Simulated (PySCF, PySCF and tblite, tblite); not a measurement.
# C₄H₉FGe: a scan of ring puckering, part 2 of 4

PySCF and tblite. Atoms count from 0.

## Step 9: Shieldings, coordinate held at 8.1: PBE0/pcSseg-1

What the job is given:

```
{"job": {"kind": "nmr", "xc": "PBE0", "basis": "pcSseg-1", "every": 1, "pop": false}, "charge": 0, "multiplicity": 1}
C      2.492185     0.394213     0.125458
Ge     0.646529    -0.390679     0.107283
F      0.979726    -2.126960     0.408356
C     -0.807935    -0.199227    -1.276743
C     -1.839616     0.053624    -0.155747
C     -0.993674     0.183571     1.129751
H      3.087175    -0.076548    -0.650503
H      2.950265     0.202256     1.090373
H      2.443714     1.462935    -0.049663
H     -1.040486    -1.060716    -1.897024
H     -0.680875     0.662822    -1.927811
H     -2.518146    -0.793825    -0.073770
H     -2.435832     0.946017    -0.343335
H     -0.947490     1.206254     1.497454
H     -1.335892    -0.452274     1.941609
```

What it wrote:

```text
coarse grid: 55688 points
cycle   1  E = -2333.7705826808  dE = -3.331e-01  |g| = 1.116e+00  |ddm| = 3.507e+00
cycle   2  E = -2333.5970865937  dE =  1.735e-01  |g| = 1.525e+00  |ddm| = 1.690e+00
cycle   3  E = -2333.9088593373  dE = -3.118e-01  |g| = 2.192e-01  |ddm| = 1.180e+00
cycle   4  E = -2333.9156450607  dE = -6.786e-03  |g| = 7.460e-02  |ddm| = 1.918e-01
cycle   5  E = -2333.9165339006  dE = -8.888e-04  |g| = 8.934e-03  |ddm| = 5.919e-02
cycle   6  E = -2333.9165511219  dE = -1.722e-05  |g| = 4.303e-03  |ddm| = 1.301e-02
cycle   7  E = -2333.9165559496  dE = -4.828e-06  |g| = 6.878e-04  |ddm| = 4.050e-03
final grid: 117824 points
cycle   8  E = -2333.9166087590  dE = -3.214e-08  |g| = 8.422e-04  |ddm| = 2.159e-03
cycle   9  E = -2333.9166086440  dE =  1.149e-07  |g| = 1.154e-03  |ddm| = 1.839e-03
cycle  10  E = -2333.9166089249  dE = -2.808e-07  |g| = 8.869e-05  |ddm| = 9.671e-04
cycle  11  E = -2333.9166089266  dE = -1.778e-09  |g| = 3.088e-05  |ddm| = 1.044e-04
cycle  12  E = -2333.9166089267  dE = -9.459e-11  |g| = 3.047e-06  |ddm| = 1.956e-05
converged SCF energy = -2333.9166089267

GIAO shielding tensors (ppm)
atom      isotropic    diamagn.    paramagn.     s11        s22        s33       span
  0 C      177.421     253.308     -75.887    163.606    173.859    194.798     31.192
  1 Ge    1152.068    2753.915   -1601.847   1062.440   1109.802   1283.960    221.520
  2 F      358.648     477.031    -118.383    333.621    360.321    382.002     48.381
  3 C      145.578     253.775    -108.197     93.568    165.117    178.050     84.482
  4 C      165.464     249.366     -83.901    145.484    174.240    176.669     31.184
  5 C      145.621     253.755    -108.134     93.610    165.096    178.157     84.547
  6 H       30.681      29.047       1.634     26.204     27.984     37.856     11.651
  7 H       30.683      29.064       1.619     26.209     27.987     37.853     11.644
  8 H       31.145      30.698       0.447     26.354     28.650     38.431     12.077
  9 H       29.086      30.875      -1.789     24.451     27.092     35.716     11.266
 10 H       29.216      31.593      -2.377     24.839     28.161     34.649      9.810
 11 H       29.409      30.485      -1.076     25.091     27.624     35.511     10.419
 12 H       29.601      30.176      -0.575     25.011     27.635     36.156     11.146
 13 H       29.216      31.595      -2.378     24.835     28.150     34.664      9.829
 14 H       29.089      30.890      -1.801     24.456     27.102     35.709     11.253
```

It took 19 s on 1 thread of Arm Neoverse V1, shared host; peak memory 0.95 GiB.

Key values: HOMO -7.72 eV, LUMO 0.80 eV; dipole 2.70 D.

## Step 10: Shieldings, coordinate held at 37.5: PBE0/pcSseg-1

What the job is given:

```
{"job": {"kind": "nmr", "xc": "PBE0", "basis": "pcSseg-1", "every": 1, "pop": false}, "charge": 0, "multiplicity": 1}
C      2.592688     0.222524     0.152556
Ge     0.629985    -0.251325     0.089385
F      0.691648    -2.015851     0.368752
C     -0.852945     0.051276    -1.261904
C     -1.804652    -0.252716    -0.102263
C     -1.064232     0.419942     1.052821
H      3.112874    -0.331378    -0.622300
H      2.993117    -0.056781     1.121599
H      2.727047     1.286300    -0.004525
H     -0.981209    -0.570023    -2.144531
H     -0.895856     1.098608    -1.546754
H     -1.870845    -1.327083     0.063197
H     -2.814139     0.137339    -0.256585
H     -1.123277     1.502279     0.993207
H     -1.346687     0.087181     2.047412
```

What it wrote:

```text
coarse grid: 55688 points
cycle   1  E = -2333.7637096252  dE = -3.016e-01  |g| = 1.115e+00  |ddm| = 3.472e+00
cycle   2  E = -2333.5829863189  dE =  1.807e-01  |g| = 1.531e+00  |ddm| = 1.709e+00
cycle   3  E = -2333.9031712100  dE = -3.202e-01  |g| = 2.106e-01  |ddm| = 1.192e+00
cycle   4  E = -2333.9094378781  dE = -6.267e-03  |g| = 7.483e-02  |ddm| = 1.847e-01
cycle   5  E = -2333.9103201882  dE = -8.823e-04  |g| = 9.750e-03  |ddm| = 5.967e-02
cycle   6  E = -2333.9103420897  dE = -2.190e-05  |g| = 4.437e-03  |ddm| = 1.487e-02
cycle   7  E = -2333.9103471942  dE = -5.104e-06  |g| = 8.654e-04  |ddm| = 4.300e-03
final grid: 117824 points
cycle   8  E = -2333.9103206929  dE =  4.881e-08  |g| = 1.066e-03  |ddm| = 2.690e-03
cycle   9  E = -2333.9103204665  dE =  2.265e-07  |g| = 1.463e-03  |ddm| = 2.354e-03
cycle  10  E = -2333.9103209828  dE = -5.163e-07  |g| = 1.096e-04  |ddm| = 1.277e-03
cycle  11  E = -2333.9103209861  dE = -3.289e-09  |g| = 3.358e-05  |ddm| = 1.520e-04
cycle  12  E = -2333.9103209862  dE = -1.737e-10  |g| = 1.784e-06  |ddm| = 2.287e-05
converged SCF energy = -2333.9103209862

GIAO shielding tensors (ppm)
atom      isotropic    diamagn.    paramagn.     s11        s22        s33       span
  0 C      175.519     252.482     -76.963    162.266    169.314    194.975     32.709
  1 Ge    1171.724    2754.919   -1583.195   1100.147   1199.731   1215.294    115.147
  2 F      395.820     477.577     -81.757    345.634    416.416    425.410     79.776
  3 C      143.843     253.608    -109.766    103.304    162.606    165.618     62.314
  4 C      162.770     250.509     -87.739    148.991    169.275    170.043     21.052
  5 C      141.537     253.274    -111.738     99.554    161.036    164.020     64.465
  6 H       30.529      29.074       1.455     26.009     27.954     37.624     11.615
  7 H       30.526      29.067       1.459     26.012     27.939     37.627     11.616
  8 H       31.027      30.100       0.927     26.263     28.439     38.378     12.115
  9 H       29.597      30.837      -1.239     24.606     26.373     37.813     13.207
 10 H       29.729      31.997      -2.268     26.712     27.677     34.797      8.085
 11 H       29.222      31.258      -2.035     25.090     28.319     34.257      9.168
 12 H       29.448      29.500      -0.053     24.779     26.239     37.324     12.545
 13 H       29.622      31.926      -2.304     26.636     27.602     34.628      7.992
 14 H       29.501      30.795      -1.294     24.557     26.330     37.616     13.058
```

It took 19 s on 1 thread of Arm Neoverse V1, shared host; peak memory 0.87 GiB.

This run: HOMO -7.63 eV, LUMO 0.55 eV; dipole 2.55 D.

## Step 11: Shieldings, coordinate held at -30.9: PBE0/pcSseg-1

What the job is given:

```
{"job": {"kind": "nmr", "xc": "PBE0", "basis": "pcSseg-1", "every": 1, "pop": false}, "charge": 0, "multiplicity": 1}
C      2.319132     0.596957     0.080626
Ge     0.667107    -0.535546     0.134760
F      1.321127    -2.187083     0.450287
C     -0.852636    -0.473127    -1.198966
C     -1.586437     0.424487    -0.194688
C     -1.044539    -0.098281     1.140856
H      2.971929     0.245264    -0.711866
H      2.839566     0.521561     1.029959
H      2.046748     1.629959    -0.103814
H     -1.324153    -1.450575    -1.274044
H     -0.745669    -0.055584    -2.196743
H     -2.673084     0.363014    -0.274505
H     -1.294504     1.465246    -0.337733
H     -1.081734     0.610044     1.964007
H     -1.543176    -1.017558     1.439473
```

What it wrote:

```text
coarse grid: 55688 points
cycle   1  E = -2333.7702453918  dE = -3.151e-01  |g| = 1.114e+00  |ddm| = 3.473e+00
cycle   2  E = -2333.5960861605  dE =  1.742e-01  |g| = 1.527e+00  |ddm| = 1.662e+00
cycle   3  E = -2333.9074263916  dE = -3.113e-01  |g| = 2.212e-01  |ddm| = 1.163e+00
cycle   4  E = -2333.9142886374  dE = -6.862e-03  |g| = 7.665e-02  |ddm| = 1.922e-01
cycle   5  E = -2333.9152465816  dE = -9.579e-04  |g| = 1.009e-02  |ddm| = 6.320e-02
cycle   6  E = -2333.9152703186  dE = -2.374e-05  |g| = 4.419e-03  |ddm| = 1.456e-02
cycle   7  E = -2333.9152753882  dE = -5.070e-06  |g| = 7.774e-04  |ddm| = 4.224e-03
final grid: 117824 points
cycle   8  E = -2333.9152775625  dE = -7.884e-09  |g| = 9.653e-04  |ddm| = 2.109e-03
cycle   9  E = -2333.9152774070  dE =  1.556e-07  |g| = 1.342e-03  |ddm| = 2.123e-03
cycle  10  E = -2333.9152777787  dE = -3.717e-07  |g| = 1.172e-04  |ddm| = 1.113e-03
cycle  11  E = -2333.9152777815  dE = -2.822e-09  |g| = 3.625e-05  |ddm| = 1.248e-04
cycle  12  E = -2333.9152777816  dE = -1.555e-10  |g| = 2.541e-06  |ddm| = 2.276e-05
converged SCF energy = -2333.9152777816

GIAO shielding tensors (ppm)
atom      isotropic    diamagn.    paramagn.     s11        s22        s33       span
  0 C      182.209     253.087     -70.878    172.588    178.604    195.437     22.849
  1 Ge    1187.842    2754.254   -1566.412   1090.314   1164.461   1308.752    218.438
  2 F      331.681     476.525    -144.844    279.630    352.947    362.465     82.835
  3 C      145.676     253.627    -107.952     98.535    165.156    173.336     74.802
  4 C      165.964     250.626     -84.662    157.017    169.476    171.398     14.381
  5 C      145.023     253.522    -108.498     97.642    164.452    172.976     75.333
  6 H       30.700      28.941       1.760     25.996     27.835     38.270     12.274
  7 H       30.699      28.946       1.753     25.991     27.835     38.272     12.280
  8 H       31.106      31.109      -0.003     25.883     28.860     38.574     12.691
  9 H       29.204      31.354      -2.150     25.913     27.304     34.394      8.481
 10 H       29.555      31.189      -1.634     24.599     26.674     37.391     12.792
 11 H       29.602      29.703      -0.101     24.983     26.344     37.479     12.495
 12 H       30.151      32.044      -1.894     26.975     27.652     35.825      8.850
 13 H       29.529      31.176      -1.647     24.590     26.659     37.339     12.749
 14 H       29.188      31.352      -2.164     25.915     27.296     34.354      8.439
```

Wall time 19 s (1 thread of Arm Neoverse V1, shared host); peak memory 0.77 GiB.

In short: HOMO -7.78 eV, LUMO 0.66 eV; dipole 2.74 D.

## Step 12: Shieldings, coordinate held at -16.2: PBE0/pcSseg-1

What the job is given:

```
{"job": {"kind": "nmr", "xc": "PBE0", "basis": "pcSseg-1", "every": 1, "pop": false}, "charge": 0, "multiplicity": 1}
C      2.408673     0.522291     0.105270
Ge     0.661872    -0.461226     0.124722
F      1.182775    -2.152565     0.433604
C     -0.823418    -0.372116    -1.239871
C     -1.728310     0.295759    -0.185968
C     -1.012452     0.010375     1.148644
H      3.039975     0.115840    -0.678526
H      2.904176     0.393820     1.062396
H      2.234264     1.576759    -0.077168
H     -1.176187    -1.366755    -1.506505
H     -0.702555     0.202935    -2.153969
H     -2.747733    -0.087532    -0.205422
H     -1.771265     1.370738    -0.361097
H     -1.018922     0.843946     1.845685
H     -1.427685    -0.859881     1.653345
```

What it wrote:

```text
coarse grid: 55688 points
cycle   1  E = -2333.7722041528  dE = -3.307e-01  |g| = 1.115e+00  |ddm| = 3.490e+00
cycle   2  E = -2333.6016315423  dE =  1.706e-01  |g| = 1.520e+00  |ddm| = 1.677e+00
cycle   3  E = -2333.9096182517  dE = -3.080e-01  |g| = 2.188e-01  |ddm| = 1.170e+00
cycle   4  E = -2333.9163424922  dE = -6.724e-03  |g| = 7.534e-02  |ddm| = 1.922e-01
cycle   5  E = -2333.9172603535  dE = -9.179e-04  |g| = 9.158e-03  |ddm| = 6.045e-02
cycle   6  E = -2333.9172788633  dE = -1.851e-05  |g| = 4.300e-03  |ddm| = 1.321e-02
cycle   7  E = -2333.9172836905  dE = -4.827e-06  |g| = 6.975e-04  |ddm| = 4.052e-03
final grid: 117824 points
cycle   8  E = -2333.9172578069  dE = -1.337e-08  |g| = 8.679e-04  |ddm| = 2.213e-03
cycle   9  E = -2333.9172576873  dE =  1.197e-07  |g| = 1.193e-03  |ddm| = 1.889e-03
cycle  10  E = -2333.9172579802  dE = -2.930e-07  |g| = 9.759e-05  |ddm| = 9.891e-04
cycle  11  E = -2333.9172579823  dE = -2.042e-09  |g| = 3.341e-05  |ddm| = 1.105e-04
cycle  12  E = -2333.9172579824  dE = -1.255e-10  |g| = 2.705e-06  |ddm| = 2.073e-05
converged SCF energy = -2333.9172579824

GIAO shielding tensors (ppm)
atom      isotropic    diamagn.    paramagn.     s11        s22        s33       span
  0 C      179.176     253.207     -74.031    166.769    176.066    194.693     27.924
  1 Ge    1162.509    2753.990   -1591.481   1071.173   1113.917   1302.438    231.266
  2 F      342.269     476.788    -134.519    305.923    357.745    363.138     57.216
  3 C      145.399     253.669    -108.270     93.138    164.307    178.751     85.613
  4 C      166.038     250.089     -84.052    150.607    172.789    174.717     24.110
  5 C      145.433     253.657    -108.224     93.111    164.396    178.792     85.681
  6 H       30.679      29.003       1.676     26.127     27.931     37.980     11.853
  7 H       30.678      29.002       1.676     26.127     27.923     37.983     11.856
  8 H       31.106      30.942       0.163     26.235     28.646     38.435     12.201
  9 H       28.916      31.045      -2.129     25.002     27.512     34.233      9.231
 10 H       29.352      31.271      -1.919     24.491     27.269     36.298     11.807
 11 H       29.633      29.839      -0.206     24.903     27.017     36.978     12.075
 12 H       29.781      31.438      -1.657     26.021     27.878     35.444      9.422
 13 H       29.354      31.275      -1.921     24.488     27.273     36.302     11.814
 14 H       28.916      31.045      -2.129     24.999     27.512     34.237      9.238
```

It took 19 s on 1 thread of Arm Neoverse V1, shared host; peak memory 0.96 GiB.

This run: HOMO -7.76 eV, LUMO 0.73 eV; dipole 2.67 D.

## Step 13: Shieldings, coordinate held at -0.1: PBE0/pcSseg-1

What the job is given:

```
{"job": {"kind": "nmr", "xc": "PBE0", "basis": "pcSseg-1", "every": 1, "pop": false}, "charge": 0, "multiplicity": 1}
C      2.470596     0.437514     0.116827
Ge     0.652503    -0.409108     0.112617
F      1.042954    -2.133337     0.417763
C     -0.809284    -0.257974    -1.267962
C     -1.817162     0.138754    -0.165397
C     -0.994747     0.127789     1.143129
H      3.076670    -0.012985    -0.662736
H      2.943010     0.265136     1.078665
H      2.382955     1.503470    -0.060586
H     -1.072074    -1.185164    -1.771125
H     -0.678051     0.511030    -2.025202
H     -2.639459    -0.572581    -0.115423
H     -2.238343     1.125038    -0.356371
H     -0.959887     1.097097     1.633918
H     -1.352598    -0.603487     1.863396
```

What it wrote:

```text
coarse grid: 55688 points
cycle   1  E = -2333.7707379444  dE = -3.366e-01  |g| = 1.115e+00  |ddm| = 3.507e+00
cycle   2  E = -2333.5985466690  dE =  1.722e-01  |g| = 1.523e+00  |ddm| = 1.681e+00
cycle   3  E = -2333.9087475960  dE = -3.102e-01  |g| = 2.191e-01  |ddm| = 1.171e+00
cycle   4  E = -2333.9155130957  dE = -6.765e-03  |g| = 7.475e-02  |ddm| = 1.912e-01
cycle   5  E = -2333.9164086354  dE = -8.955e-04  |g| = 8.915e-03  |ddm| = 5.916e-02
cycle   6  E = -2333.9164257570  dE = -1.712e-05  |g| = 4.302e-03  |ddm| = 1.291e-02
cycle   7  E = -2333.9164305882  dE = -4.831e-06  |g| = 6.774e-04  |ddm| = 4.038e-03
final grid: 117824 points
cycle   8  E = -2333.9164494115  dE = -2.272e-08  |g| = 8.428e-04  |ddm| = 2.460e-03
cycle   9  E = -2333.9164492993  dE =  1.122e-07  |g| = 1.153e-03  |ddm| = 1.838e-03
cycle  10  E = -2333.9164495775  dE = -2.781e-07  |g| = 9.035e-05  |ddm| = 9.619e-04
cycle  11  E = -2333.9164495793  dE = -1.825e-09  |g| = 3.174e-05  |ddm| = 1.056e-04
cycle  12  E = -2333.9164495794  dE = -1.351e-10  |g| = 2.847e-06  |ddm| = 2.000e-05
converged SCF energy = -2333.9164495794

GIAO shielding tensors (ppm)
atom      isotropic    diamagn.    paramagn.     s11        s22        s33       span
  0 C      177.755     253.306     -75.550    164.128    174.418    194.719     30.591
  1 Ge    1155.839    2753.843   -1598.004   1062.891   1102.044   1302.583    239.692
  2 F      352.338     476.963    -124.625    324.791    357.761    374.462     49.671
  3 C      145.352     253.845    -108.493     91.602    164.743    179.710     88.109
  4 C      166.334     249.436     -83.102    146.403    175.036    177.565     31.162
  5 C      145.401     253.825    -108.424     91.615    164.888    179.699     88.084
  6 H       30.683      29.040       1.643     26.199     27.978     37.872     11.673
  7 H       30.683      29.045       1.638     26.198     27.976     37.874     11.677
  8 H       31.135      30.785       0.350     26.344     28.638     38.422     12.078
  9 H       28.948      30.938      -1.990     24.494     27.316     35.033     10.539
 10 H       29.198      31.497      -2.298     24.577     27.917     35.100     10.524
 11 H       29.509      30.205      -0.697     24.872     27.602     36.052     11.180
 12 H       29.624      30.569      -0.946     25.165     27.936     35.770     10.605
 13 H       29.200      31.498      -2.298     24.572     27.924     35.102     10.530
 14 H       28.949      30.938      -1.989     24.490     27.320     35.037     10.548
```

Run time: 19 s. Hardware: 1 thread of Arm Neoverse V1, shared host; peak memory 0.85 GiB.

In short: HOMO -7.71 eV, LUMO 0.78 eV; dipole 2.69 D.

## Step 14: Shieldings, coordinate held at 16.1: PBE0/pcSseg-1

What the job is given:

```
{"job": {"kind": "nmr", "xc": "PBE0", "basis": "pcSseg-1", "every": 1, "pop": false}, "charge": 0, "multiplicity": 1}
C      2.517471     0.350671     0.132837
Ge     0.641197    -0.362875     0.100802
F      0.904933    -2.110211     0.396983
C     -0.814168    -0.133621    -1.279570
C     -1.850072    -0.028759    -0.143260
C     -0.997736     0.242081     1.112087
H      3.097750    -0.137945    -0.643135
H      2.963258     0.136035     1.098691
H      2.511432     1.421274    -0.036488
H     -1.018091    -0.926684    -1.993546
H     -0.712331     0.802042    -1.825737
H     -2.369693    -0.980069    -0.033900
H     -2.593606     0.748102    -0.322656
H     -0.957146     1.301829     1.355907
H     -1.322986    -0.300574     1.995402
```

What it wrote:

```text
coarse grid: 55688 points
cycle   1  E = -2333.7706952911  dE = -3.265e-01  |g| = 1.116e+00  |ddm| = 3.499e+00
cycle   2  E = -2333.5958051194  dE =  1.749e-01  |g| = 1.526e+00  |ddm| = 1.705e+00
cycle   3  E = -2333.9092607872  dE = -3.135e-01  |g| = 2.182e-01  |ddm| = 1.194e+00
cycle   4  E = -2333.9159866444  dE = -6.726e-03  |g| = 7.451e-02  |ddm| = 1.925e-01
cycle   5  E = -2333.9168697679  dE = -8.831e-04  |g| = 9.014e-03  |ddm| = 5.943e-02
cycle   6  E = -2333.9168874578  dE = -1.769e-05  |g| = 4.307e-03  |ddm| = 1.325e-02
cycle   7  E = -2333.9168922854  dE = -4.828e-06  |g| = 7.117e-04  |ddm| = 4.072e-03
final grid: 117824 points
cycle   8  E = -2333.9168709692  dE = -1.440e-08  |g| = 8.902e-04  |ddm| = 2.251e-03
cycle   9  E = -2333.9168708377  dE =  1.315e-07  |g| = 1.218e-03  |ddm| = 1.960e-03
cycle  10  E = -2333.9168711554  dE = -3.177e-07  |g| = 9.242e-05  |ddm| = 1.036e-03
cycle  11  E = -2333.9168711574  dE = -2.026e-09  |g| = 3.162e-05  |ddm| = 1.142e-04
cycle  12  E = -2333.9168711575  dE = -1.201e-10  |g| = 2.935e-06  |ddm| = 1.962e-05
converged SCF energy = -2333.9168711575

GIAO shielding tensors (ppm)
atom      isotropic    diamagn.    paramagn.     s11        s22        s33       span
  0 C      177.125     253.205     -76.080    163.394    173.064    194.917     31.524
  1 Ge    1149.507    2754.114   -1604.607   1065.834   1125.902   1256.787    190.953
  2 F      366.757     477.129    -110.372    340.466    369.092    390.713     50.247
  3 C      145.567     253.660    -108.093     96.310    165.334    175.056     78.746
  4 C      164.126     249.572     -85.446    145.515    172.371    174.492     28.977
  5 C      145.591     253.643    -108.052     96.342    165.364    175.067     78.725
  6 H       30.667      29.056       1.611     26.190     27.976     37.834     11.645
  7 H       30.666      29.070       1.596     26.188     27.977     37.833     11.646
  8 H       31.140      30.579       0.561     26.345     28.644     38.432     12.086
  9 H       29.247      30.827      -1.580     24.482     26.888     36.372     11.890
 10 H       29.299      31.668      -2.368     25.224     28.236     34.438      9.213
 11 H       29.324      30.763      -1.438     25.599     27.334     35.040      9.441
 12 H       29.575      29.889      -0.315     24.937     27.246     36.541     11.604
 13 H       29.298      31.673      -2.375     25.224     28.234     34.437      9.213
 14 H       29.247      30.834      -1.587     24.482     26.886     36.372     11.890
```

It took 19 s on 1 thread of Arm Neoverse V1, shared host; peak memory 0.85 GiB.

In short: HOMO -7.72 eV, LUMO 0.79 eV; dipole 2.69 D.

(Continued in part 3 of 4.)
